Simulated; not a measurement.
# HgMo3: one candidate structure

Aim: relax HgMo3 from this start, BiF3 (D0_3) type (Fm-3m, No. 225), and see where it ends.

Computed with an electronic-structure code (DFT PBE, scalar-relativistic, plane waves, PAW, unless a step's input says otherwise).

### Step 1. The structure to begin with

It takes space group Fm-3m (No. 225, cubic). The conventional cell has a = 6.815 Å, b = 6.815 Å, c = 6.815 Å, α = 90.00°, β = 90.00°, γ = 90.00°. Hg (site symmetry m-3m) has 8 Mo at 2.95 Å as nearest neighbours. Mo (site symmetry m-3m) has 8 Mo at 2.95 Å as nearest neighbours. Mo (site symmetry -43m) has 4 Hg at 2.95 Å and 4 Mo at 2.95 Å as nearest neighbours.

As a file:

```cif
data_structure
_symmetry_space_group_name_H-M 'Fm-3m'
_symmetry_Int_Tables_number 225
_cell_length_a 6.8146
_cell_length_b 6.8146
_cell_length_c 6.8146
_cell_angle_alpha 90.000
_cell_angle_beta 90.000
_cell_angle_gamma 90.000
_cell_volume 316.46
loop_
_atom_site_label
_atom_site_type_symbol
_atom_site_symmetry_multiplicity
_atom_site_Wyckoff_symbol
_atom_site_fract_x
_atom_site_fract_y
_atom_site_fract_z
_atom_site_occupancy
Hg1 Hg 4 a 0.00000 0.00000 0.00000 1
Mo1 Mo 4 b 0.50000 0.00000 0.00000 1
Mo2 Mo 8 c 0.25000 0.75000 0.75000 1
```

This is candidate A: BiF3 (D0_3) type (Fm-3m, No. 225).

### Step 2. Quick check of gap, pressure and forces (candidate A)

input.yaml

```yaml
crystal:
  lattice:
    - [0.0, 3.4072874792, 3.4072874792]
    - [3.4072874792, 0.0, 3.4072874792]
    - [3.4072874792, 3.4072874792, 0.0]
  atoms:
    - { symbol: Hg, position: [0.0, 0.0, 0.0] }
    - { symbol: Mo, position: [0.5, 0.5, 0.5] }
    - { symbol: Mo, position: [0.25, 0.25, 0.25] }
    - { symbol: Mo, position: [0.75, 0.75, 0.75] }
basis:
  ecutwfc: 420
kpoints:
  mp_grid: { grid: [4, 4, 4] }
hamiltonian:
  xc: pbe
scf:
  occupations: { method: gaussian, width: 0.1 }
  lower_state_search: "off"
output:
  forces: true
  stress: true
  eigenvalues: true
```

The run is started by

```
> dft run input.yaml --threads 1 --pin off --max-ram 2560MiB --backend cpu --events-out ev --progress --plain --runs-dir out
```

Standard output, cut to the lines that bear on the results:

```text
[...]
SCF converged after 6 iterations
Free energy (F): -28678.250386 eV
[...]
E sigma→0 (E₀):  -28678.239983 eV
Entropy (-TS):   -0.020805 eV (-5.201 meV/atom)
Fermi energy:    16.511669 eV
[...]
--- Forces (eV/Å), atoms counted from 1 ---
  atom   1  Hg    -0.00000000    -0.00000000     0.00000000
  atom   2  Mo     0.00000000    -0.00000000    -0.00000000
  atom   3  Mo    -0.00000000     0.00000000     0.00000000
  atom   4  Mo    -0.00000000    -0.00000000     0.00000000
[...]
--- Stress (GPa, compression-positive) ---
      -22.982527      -0.000000      -0.000000
       -0.000000     -22.982527       0.000000
       -0.000000      -0.000000     -22.982527
  P = ⅓ Tr σ = -22.9825 GPa (-229.825 kbar)
--- Band table (eV; the first three rows and the last of 8) ---
[...]
```

Run time: 1.8 s. Hardware: 1 thread of Intel Xeon Platinum 8259CL at 2.50GHz (Skylake/Cascade Lake), shared host; peak memory 0.37 GiB.

The probe gives pressure -23.0 GPa, largest force 0.00 eV/Å, gap on this mesh none (metal). With stress or forces this large, a rough relaxation on a coarse mesh goes ahead of the careful one.

### Step 3. A loose first relaxation (candidate A)

input.yaml: that of step 2 with these lines changed.

```diff
@@ -23 +23,6 @@
   eigenvalues: true
+relax:
+  adjacent_minimum: "off"
+  f_tol: 0.04
+  max_steps: 70
+  cell: { stress_tol: 0.4 }
```

The run is started by

```
> dft run input.yaml --threads 1 --pin off --max-ram 2560MiB --backend cpu --events-out ev --progress --plain --runs-dir out
```

Standard output:

```text
Warning: RAYON_NUM_THREADS=1 ignored (pool sized by the plan → 1); use --threads N
Engine: dft, x86_64-unknown-linux-gnu
Pseudopotentials: kind: paw
Pseudopotential: Hg, paw, valence charge 20, recommended cutoff 420 eV (normal), Hg.paw
Pseudopotential: Mo, paw, valence charge 14, recommended cutoff 420 eV (normal), Mo.paw
Functional definition: PBE
  parameter kappa = 0.804
  parameter beta = 0.06672455060314922
  exchange = pbe_x(kappa = kappa, mu = beta*pi^2/3)
  correlation = pbe_c(beta = beta)
Crystal: 4 atoms, lattice volume = 79.115 Å³
Basis set: ecut = 420 eV, 1471 PW (Γ), exchange–correlation on 72×72×72 points (8 copies of the dense FFT grid, shifted against one another)
Bands: 38, of which v1, the nominal top of the filled ones, is band 31 counted from 1 (30 counted from 0)
Symmetry: 48 space group operations
Space group: Fm-3m (ITA 225), of the structure as read, at distance tolerance 4.3e-5 Å
k-points: 8 of 64
Non-local potential: Hg, projectors of the file, l = 0: 3, l = 1: 2, l = 2: 2, l = 3: 1
Non-local potential: Mo, projectors of the file, l = 0: 3, l = 1: 2, l = 2: 2, l = 3: 1
PAW form: soft (Blöchl's): semilocal exchange-correlation on the pseudo side does not see the compensation charge
PAW one-centre angular grid: Hg, 590 points (default); XC on 64 Gauss nodes
PAW one-centre angular grid: Mo, 590 points (default); XC on 64 Gauss nodes
Initial density: superposition of atomic densities (neutral atoms: chi_scale 0, normalization atom), corrected by the library's trained network
Initial wavefunctions: pseudopotential atomic-orbital guess
Functional: x = pbe(κ = 0.804, μ = 0.2195149727645171), c = pbe(β = 0.06672455060314922)
SCF iter   1: F=—  HF=-28678.251846 eV  |F-HF|=—  |Δ(HF+E_count)|=         —  Δρ=5.06e-3  dr2=2.61e-2  ethr=1.77e-3  ⟨swp⟩=5.5  Hψ=969  notcnv=0
preconditioner: auto → Kerker (q_TF=auto, 2.620 Å⁻¹)  [metal: Δε(μ)=0.080 eV  Ē_g=5.264 eV  σ=0.100 eV  W_gap=0.40  n_scr=26 (ndim 8)  ℏωp=22.9 eV  f_vac=0.000  D(μ)=4.05/eV (n_scr^D=26)]
SCF iter   2: F=—  HF=-28678.251621 eV  |F-HF|=—  |Δ(HF+E_count)|=   2.25e-4  Δρ=2.57e-3  dr2=6.68e-3  ethr=4.21e-5  ⟨swp⟩=2.0  Hψ=422  notcnv=0
SCF iter   3: F=—  HF=-28678.250429 eV  |F-HF|=—  |Δ(HF+E_count)|=   1.19e-3  Δρ=4.47e-4  dr2=1.80e-4  ethr=1.08e-5  ⟨swp⟩=2.0  Hψ=402  notcnv=0
SCF iter   4: F=—  HF=-28678.250398 eV  |F-HF|=—  |Δ(HF+E_count)|=   3.09e-5  Δρ=8.15e-5  dr2=6.41e-6  ethr=2.90e-7  ⟨swp⟩=2.1  Hψ=413  notcnv=0
SCF iter   5: F=—  HF=-28678.250386 eV  |F-HF|=—  |Δ(HF+E_count)|=   1.21e-5  Δρ=1.75e-5  dr2=2.31e-7  ethr=1.03e-8  ⟨swp⟩=2.2  Hψ=444  notcnv=0
SCF iter   6: F=-28678.250386 eV  HF=-28678.250386 eV  |F-HF|=6.51e-10  |Δ(HF+E_count)|=   1.40e-8  Δρ=3.31e-6  dr2=6.49e-9  ethr=1.61e-10  ⟨swp⟩=7.8  Hψ=1082  notcnv=0
SCF 1 converged in 6 iterations: F = -28678.250386 eV  dr2 = 6.49e-9
relax step   1: F+E_penalty+E_count = -28678.25038551 eV  Δ(F+E_penalty+E_count) = +0.000e0 eV  max|allowed force component| = 2.776e-17 eV/Å  Δτ_max = 0.0000 Å  P = -22.983 GPa  Ω = 79.115 Å³  (6 SCF iters, dr2 threshold 1.00e-7 eV, accepted)
Crystal: 4 atoms, lattice volume = 68.099 Å³
Basis set: ecut = 420 eV, 1363 PW (Γ), exchange–correlation on 72×72×72 points (8 copies of the dense FFT grid, shifted against one another)
Initial density: handed on by an earlier stage of this run
Initial wavefunctions: those handed on with the density
iter 1 solved again at ethr=1.74e-4 eV; its pass at ethr=3.10e-3 eV (dr2=1.08e-1 eV) is discarded
SCF iter   1: F=—  HF=-28679.249870 eV  |F-HF|=—  |Δ(HF+E_count)|=         —  Δρ=1.13e-2  dr2=1.08e-1  ethr=1.74e-4  ⟨swp⟩=1.0  Hψ=1510  notcnv=0
preconditioner: auto → none  [insulator: Δε(μ)=0.213 eV  Ē_g=5.876 eV  σ=0.100 eV  W_gap=0.79  n_scr=14 (ndim 8)  ℏωp=24.6 eV  f_vac=0.000  D(μ)=3.64/eV (n_scr^D=26)  ε∞_Penn≈18.6]
SCF iter   2: F=—  HF=-28679.226151 eV  |F-HF|=—  |Δ(HF+E_count)|=   2.37e-2  Δρ=4.35e-3  dr2=5.59e-3  ethr=1.74e-4  ⟨swp⟩=2.0  Hψ=452  notcnv=0
SCF iter   3: F=—  HF=-28679.226431 eV  |F-HF|=—  |Δ(HF+E_count)|=   2.80e-4  Δρ=1.94e-3  dr2=1.00e-3  ethr=9.02e-6  ⟨swp⟩=1.4  Hψ=424  notcnv=0
SCF iter   4: F=—  HF=-28679.226725 eV  |F-HF|=—  |Δ(HF+E_count)|=   2.94e-4  Δρ=1.97e-4  dr2=2.28e-5  ethr=1.62e-6  ⟨swp⟩=2.0  Hψ=468  notcnv=0
SCF iter   5: F=—  HF=-28679.226730 eV  |F-HF|=—  |Δ(HF+E_count)|=   5.01e-6  Δρ=5.47e-5  dr2=1.56e-6  ethr=3.67e-8  ⟨swp⟩=2.0  Hψ=481  notcnv=0
SCF iter   6: F=-28679.226730 eV  HF=-28679.226730 eV  |F-HF|=2.95e-9  |Δ(HF+E_count)|=   3.05e-7  Δρ=1.08e-5  dr2=3.30e-8  ethr=6.45e-10  ⟨swp⟩=7.1  Hψ=1219  notcnv=0
SCF 2 converged in 6 iterations: F = -28679.226730 eV  dr2 = 3.30e-8
relax step   2: F+E_penalty+E_count = -28679.22672998 eV  Δ(F+E_penalty+E_count) = -9.763e-1 eV  max|allowed force component| = 5.320e-17 eV/Å  Δτ_max = 0.0000 Å  P = -2.023 GPa  Ω = 68.099 Å³  energy of the carried Pulay correction = +2.762e-3 eV  (6 SCF iters, dr2 threshold 4.00e-7 eV, accepted)
Crystal: 4 atoms, lattice volume = 67.197 Å³
iter 1 solved again at ethr=1.75e-6 eV; its pass at ethr=3.10e-3 eV (dr2=1.08e-3 eV) is discarded
SCF iter   1: F=—  HF=-28679.230911 eV  |F-HF|=—  |Δ(HF+E_count)|=         —  Δρ=1.07e-3  dr2=1.08e-3  ethr=1.75e-6  ⟨swp⟩=1.1  Hψ=1295  notcnv=0
preconditioner: auto → none  [insulator: Δε(μ)=0.197 eV  Ē_g=6.039 eV  σ=0.100 eV  W_gap=0.72  n_scr=14 (ndim 8)  ℏωp=24.8 eV  f_vac=0.000  D(μ)=3.65/eV (n_scr^D=26)  ε∞_Penn≈17.9]
SCF iter   2: F=—  HF=-28679.230680 eV  |F-HF|=—  |Δ(HF+E_count)|=   2.30e-4  Δρ=4.09e-4  dr2=5.04e-5  ethr=1.74e-6  ⟨swp⟩=2.0  Hψ=412  notcnv=0
SCF iter   3: F=—  HF=-28679.230688 eV  |F-HF|=—  |Δ(HF+E_count)|=   7.72e-6  Δρ=1.82e-4  dr2=8.51e-6  ethr=8.13e-8  ⟨swp⟩=2.5  Hψ=496  notcnv=0
iter 4 did not close the SCF: its close was put off for the readings that it lacked (scf_convergence_deferred on its scf_iter line)
SCF iter   4: F=-28679.230692 eV  HF=-28679.230692 eV  |F-HF|=2.67e-8  |Δ(HF+E_count)|=   3.47e-6  Δρ=1.85e-5  dr2=1.50e-7  ethr=1.37e-8  ⟨swp⟩=2.5  Hψ=541  notcnv=0
iter 5 did not close the SCF: its close was put off for the readings that it lacked (scf_convergence_deferred on its scf_iter line)
SCF iter   5: F=-28679.230692 eV  HF=-28679.230692 eV  |F-HF|=6.58e-9  |Δ(HF+E_count)|=   3.77e-8  Δρ=4.06e-6  dr2=9.18e-9  ethr=2.43e-10  ⟨swp⟩=2.0  Hψ=379  notcnv=0
SCF iter   6: F=-28679.230692 eV  HF=-28679.230692 eV  |F-HF|=5.82e-11  |Δ(HF+E_count)|=   2.54e-9  Δρ=9.38e-7  dr2=2.63e-10  ethr=1.48e-11  ⟨swp⟩=1.2  Hψ=829  notcnv=0
SCF 3 converged in 6 iterations: F = -28679.230692 eV  dr2 = 2.63e-10
relax step   3: F+E_penalty+E_count = -28679.23069169 eV  Δ(F+E_penalty+E_count) = -3.962e-3 eV  max|allowed force component| = 1.573e-16 eV/Å  Δτ_max = 0.0000 Å  P = +0.738 GPa  Ω = 67.197 Å³  energy of the carried Pulay correction = +3.007e-3 eV  (6 SCF iters, dr2 threshold 4.00e-7 eV, accepted)
Crystal: 4 atoms, lattice volume = 67.436 Å³
iter 1 solved again at ethr=7.92e-8 eV; its pass at ethr=3.10e-3 eV (dr2=4.91e-5 eV) is discarded
SCF iter   1: F=—  HF=-28679.231181 eV  |F-HF|=—  |Δ(HF+E_count)|=         —  Δρ=2.86e-4  dr2=7.89e-5  ethr=7.92e-8  ⟨swp⟩=2.0  Hψ=1268  notcnv=0
preconditioner: auto → none  [insulator: Δε(μ)=0.193 eV  Ē_g=6.035 eV  σ=0.100 eV  W_gap=0.70  n_scr=14 (ndim 8)  ℏωp=24.8 eV  f_vac=0.000  D(μ)=3.65/eV (n_scr^D=26)  ε∞_Penn≈17.8]
SCF iter   2: F=—  HF=-28679.231164 eV  |F-HF|=—  |Δ(HF+E_count)|=   1.77e-5  Δρ=1.10e-4  dr2=3.73e-6  ethr=7.92e-8  ⟨swp⟩=2.0  Hψ=538  notcnv=0
SCF iter   3: F=—  HF=-28679.231164 eV  |F-HF|=—  |Δ(HF+E_count)|=   1.47e-7  Δρ=4.91e-5  dr2=6.33e-7  ethr=6.01e-9  ⟨swp⟩=2.0  Hψ=499  notcnv=0
iter 4 did not close the SCF: its close was put off for the readings that it lacked (scf_convergence_deferred on its scf_iter line)
SCF iter   4: F=-28679.231164 eV  HF=-28679.231164 eV  |F-HF|=5.86e-9  |Δ(HF+E_count)|=   2.13e-7  Δρ=2.04e-5  dr2=1.35e-7  ethr=1.02e-9  ⟨swp⟩=1.0  Hψ=304  notcnv=0
iter 5 did not close the SCF: its close was put off for the readings that it lacked (scf_convergence_deferred on its scf_iter line)
SCF iter   5: F=-28679.231164 eV  HF=-28679.231164 eV  |F-HF|=6.51e-10  |Δ(HF+E_count)|=   2.59e-8  Δρ=4.63e-6  dr2=5.73e-9  ethr=2.17e-10  ⟨swp⟩=2.8  Hψ=500  notcnv=0
SCF iter   6: F=-28679.231164 eV  HF=-28679.231164 eV  |F-HF|=4.37e-11  |Δ(HF+E_count)|=   1.46e-9  Δρ=6.12e-7  dr2=8.30e-11  ethr=9.24e-12  ⟨swp⟩=1.1  Hψ=879  notcnv=0
SCF 4 converged in 6 iterations: F = -28679.231164 eV  dr2 = 8.30e-11
relax step   4: F+E_penalty+E_count = -28679.23116415 eV  Δ(F+E_penalty+E_count) = -4.725e-4 eV  max|allowed force component| = 1.249e-16 eV/Å  Δτ_max = 0.0000 Å  P = -0.013 GPa  Ω = 67.436 Å³  energy of the carried Pulay correction = +2.942e-3 eV  (6 SCF iters, dr2 threshold 4.00e-7 eV, accepted)
Basis set: ecut = 420 eV, 1363 PW (Γ), exchange–correlation on 64×64×64 points (8 copies of the dense FFT grid, shifted against one another)
Initial wavefunctions: pseudopotential atomic-orbital guess (no wavefunctions were taken with the density)
iter 1 solved again at ethr=3.04e-8 eV; its pass at ethr=3.10e-3 eV (dr2=1.89e-5 eV) is discarded
SCF iter   1: F=—  HF=-28679.228098 eV  |F-HF|=—  |Δ(HF+E_count)|=         —  Δρ=3.56e-4  dr2=1.27e-5  ethr=3.04e-8  ⟨swp⟩=3.0  Hψ=1762  notcnv=0
preconditioner: auto → none  [insulator: Δε(μ)=0.194 eV  Ē_g=6.031 eV  σ=0.100 eV  W_gap=0.70  n_scr=14 (ndim 8)  ℏωp=24.8 eV  f_vac=0.000  D(μ)=3.65/eV (n_scr^D=26)  ε∞_Penn≈17.9]
SCF iter   2: F=—  HF=-28679.228115 eV  |F-HF|=—  |Δ(HF+E_count)|=   1.65e-5  Δρ=1.69e-4  dr2=2.59e-6  ethr=2.04e-8  ⟨swp⟩=2.0  Hψ=465  notcnv=0
SCF iter   3: F=—  HF=-28679.228105 eV  |F-HF|=—  |Δ(HF+E_count)|=   9.97e-6  Δρ=2.71e-5  dr2=2.05e-7  ethr=4.18e-9  ⟨swp⟩=2.9  Hψ=573  notcnv=0
SCF iter   4: F=—  HF=-28679.228105 eV  |F-HF|=—  |Δ(HF+E_count)|=   3.10e-8  Δρ=6.23e-6  dr2=7.47e-9  ethr=3.30e-10  ⟨swp⟩=2.0  Hψ=528  notcnv=0
iter 5 did not close the SCF: its close was put off for the readings that it lacked (scf_convergence_deferred on its scf_iter line)
SCF iter   5: F=-28679.228105 eV  HF=-28679.228105 eV  |F-HF|=8.29e-10  |Δ(HF+E_count)|=   6.56e-9  Δρ=1.36e-6  dr2=1.09e-9  ethr=1.20e-11  ⟨swp⟩=3.0  Hψ=549  notcnv=0
SCF iter   6: F=-28679.228105 eV  HF=-28679.228105 eV  |F-HF|=3.64e-12  |Δ(HF+E_count)|=  2.07e-10  Δρ=8.76e-8  dr2=4.99e-12  ethr=1.77e-12  ⟨swp⟩=1.8  Hψ=962  notcnv=0
SCF 5 converged in 6 iterations: F = -28679.228105 eV  dr2 = 4.99e-12
relax step   5: F+E_penalty+E_count = -28679.22810485 eV  Δ(F+E_penalty+E_count) = +3.059e-3 eV  max|allowed force component| = 1.388e-16 eV/Å  Δτ_max = 0.0000 Å  P = -0.013 GPa  Ω = 67.436 Å³  stress off target by 1.31e-2 GPa  SCF on the basis re-selected at this cell (its energy is not comparable with the rows above)  (6 SCF iters)
basis re-selected at this cell: Δ(F+E_penalty+E_count) = +3.059e-3 eV, ΔP = +0.000 GPa vs the last step (what re-selecting the basis moved, of the pressure what is left beyond the Pulay correction that the steps carried, after the strain that the cell walked since its last selection, with what the two solves' SCF thresholds leave and, on support functions, any second-order correction that the steps lacked; it is no measure of the basis error at this ecutwfc). The dense FFT grid was sized anew with the basis: this SCF ran on 32×32×32 points, the steps before it on 36×36×36, so part of this shift can come from that change (see relax.cell in the input reference). This SCF's stress stands 1.31e-2 GPa from its target on what of the cell is left free (relax.cell.stress_tol is 4.00e-1 GPa) and its largest allowed force component is 1.39e-16 eV/Å (relax.f_tol is 4.00e-2 eV/Å): within both
SCF converged after 6 iterations
Free energy (F): -28679.228105 eV
Harris-Foulkes:  -28679.228105 eV  (|F-HF|=3.64e-12)
Internal energy: -28679.209868 eV  (E = F + TS)
E sigma→0 (E₀):  -28679.218986 eV
Entropy (-TS):   -0.018237 eV (-4.559 meV/atom)
Fermi energy:    20.100623 eV
--- Per-component energies (eV) ---
  E_band       = -494.995441
  E_kinetic    = 1924.603397
  E_local      = -4661.773797  (includes V_loc(G=0)·N_el)
  E_nonlocal   = 499.052989
  E_hartree    = 1780.806783
  E_xc         = -770.826281
  E_vxc        = -949.400366  (∫ρ·V_xc dr)
  E_paw        = -19545.996864  (= ΣΔE_a)
  E_vpaw       = -869.092210  (= ΣTr[D̂ρ^β])
  E_aug_tail   = 0.001033  (compensation charges beyond the density's cutoff)
  E_ewald      = -7905.077128
  E_smearing   = -0.018237  (= −TS)
  E_closure    = -0.000000  (closes the sum)
  Σ components = -28679.228105   (vs F -28679.228105, Δ=0.00e0)
--- Forces (eV/Å), atoms counted from 1 ---
  atom   1  Hg    -0.00000000     0.00000000     0.00000000
  atom   2  Mo     0.00000000    -0.00000000    -0.00000000
  atom   3  Mo    -0.00000000    -0.00000000    -0.00000000
  atom   4  Mo     0.00000000     0.00000000     0.00000000
  max |Σ_I F_I| component: 1.85e-17 eV/Å
--- Stress (GPa, compression-positive) ---
       -0.013113      -0.000000      -0.000000
       -0.000000      -0.013113      -0.000000
       -0.000000      -0.000000      -0.013113
  P = ⅓ Tr σ = -0.0131 GPa (-0.131 kbar)
--- Band table (eV; the first three rows and the last of 8) ---
  k-point 0: bands = ["-95.4495", "-43.8826", "-43.8826", "-43.8826", "-40.9851", "-40.7760", "-40.7345", "-15.1801", "-15.1801", "-15.1801", "-14.9791", "-14.9791", "-14.9791", "-14.6099", "-14.6099", "-14.6099", "11.4181", "12.0702", "12.0702", "12.3254", "12.3254", "12.3254", "17.0781", "17.0781", "17.0781", "17.5022", "17.5022", "18.4243", "18.4243", "18.4243", "21.9223", "21.9223", "22.3332", "22.3332", "22.3332", "22.4027", "22.4027", "24.0948"]
  k-point 1: bands = ["-95.4495", "-43.8833", "-43.8826", "-43.8826", "-40.9599", "-40.7827", "-40.7527", "-15.2327", "-15.2327", "-15.2235", "-14.9296", "-14.9296", "-14.8638", "-14.6857", "-14.6058", "-14.6058", "12.0878", "12.2536", "12.2536", "12.3128", "12.3128", "12.3549", "16.5022", "16.7262", "16.7262", "17.8749", "17.8749", "18.4105", "18.6832", "18.6832", "20.3180", "21.1532", "21.1532", "21.8102", "21.8102", "22.4230", "22.4230", "25.3280"]
  k-point 2: bands = ["-95.4495", "-43.8841", "-43.8826", "-43.8826", "-40.9273", "-40.7982", "-40.7694", "-15.2710", "-15.2710", "-15.2028", "-14.8960", "-14.8958", "-14.8958", "-14.6777", "-14.6003", "-14.6003", "12.1400", "12.2955", "12.2955", "12.4457", "12.4457", "13.5421", "15.4744", "16.7861", "16.7861", "17.5566", "17.6063", "17.6063", "19.3637", "19.3637", "20.2644", "20.2644", "20.7506", "21.7253", "21.7253", "21.9962", "21.9962", "22.6808"]
  k-point 7: bands = ["-95.4495", "-43.8835", "-43.8835", "-43.8827", "-40.9010", "-40.7968", "-40.7968", "-15.3827", "-15.2178", "-15.2178", "-15.0016", "-14.7890", "-14.7886", "-14.6553", "-14.6553", "-14.5982", "12.1279", "12.1279", "12.2386", "12.3256", "12.4873", "13.6143", "16.3417", "16.3417", "17.8305", "17.9341", "18.0283", "18.3602", "18.3602", "19.4571", "19.4571", "20.5077", "21.1236", "21.1504", "21.7700", "21.9674", "21.9674", "23.0164"]
--- Relaxed structure (4 steps of the walk, 4 accepted, 1 SCFs on fresh bases) ---
  F+E_penalty+E_count = -28679.22810485 eV   max|allowed force component| = 1.388e-16 eV/Å   (the final SCF, on the basis selected at the relaxed cell)
  cell:  # Å, volume = 67.4356 Å³
    - [-1.8629953995274505e-33, 3.2306239027579395, 3.2306239027579395]
    - [3.2306239027579395, -6.900646421112894e-34, 3.2306239027579395]
    - [3.2306239027579395, 3.2306239027579395, -4.607729006309881e-34]
  atoms:
    - { symbol: Hg, position: [4.475816497118313e-34, -5.188436475878841e-34, -4.716760432617127e-35] }
    - { symbol: Mo, position: [0.5, 0.5, 0.5] }
    - { symbol: Mo, position: [0.25, 0.25, 0.25] }
    - { symbol: Mo, position: [0.75, 0.75, 0.75] }
```

It took 9.9 s on 1 thread of Intel Xeon Platinum 8259CL at 2.50GHz (Skylake/Cascade Lake), shared host; peak memory 0.38 GiB.

The steps of the relaxation:

```csv
step,E - E(step 1) (eV/cell),largest force component (eV/Å),pressure (GPa),volume (Å³)
1,0.0000,0.0000,-22.98,79.11
2,-0.9763,0.0000,-2.02,68.10
3,-0.9803,0.0000,0.74,67.20
4,-0.9808,0.0000,-0.01,67.44
5,-0.9777,0.0000,-0.01,67.44
```

Step 1 is the start. Step 5 repeats the geometry before it on a plane-wave basis chosen anew for that cell, so its energy need not be comparable with the rows above.

Lengths and angles in the start's conventional setting:

|  | before | after | change |
| --- | --- | --- | --- |
| a (Å) | 6.815 | 6.461 | -5.2 % |
| b (Å) | 6.815 | 6.461 | -5.2 % |
| c (Å) | 6.815 | 6.461 | -5.2 % |
| volume (Å³/atom) | 19.78 | 16.86 | -14.8 % |
| shortest distance (Å) | 2.951 | 2.798 | -5.2 % |
| space group (0.01 Å) | Fm-3m | Fm-3m | same |

The run keeps the 48 symmetry operations of the start, so it could not have lowered the symmetry.

(Part 1 of 3 ends here.)
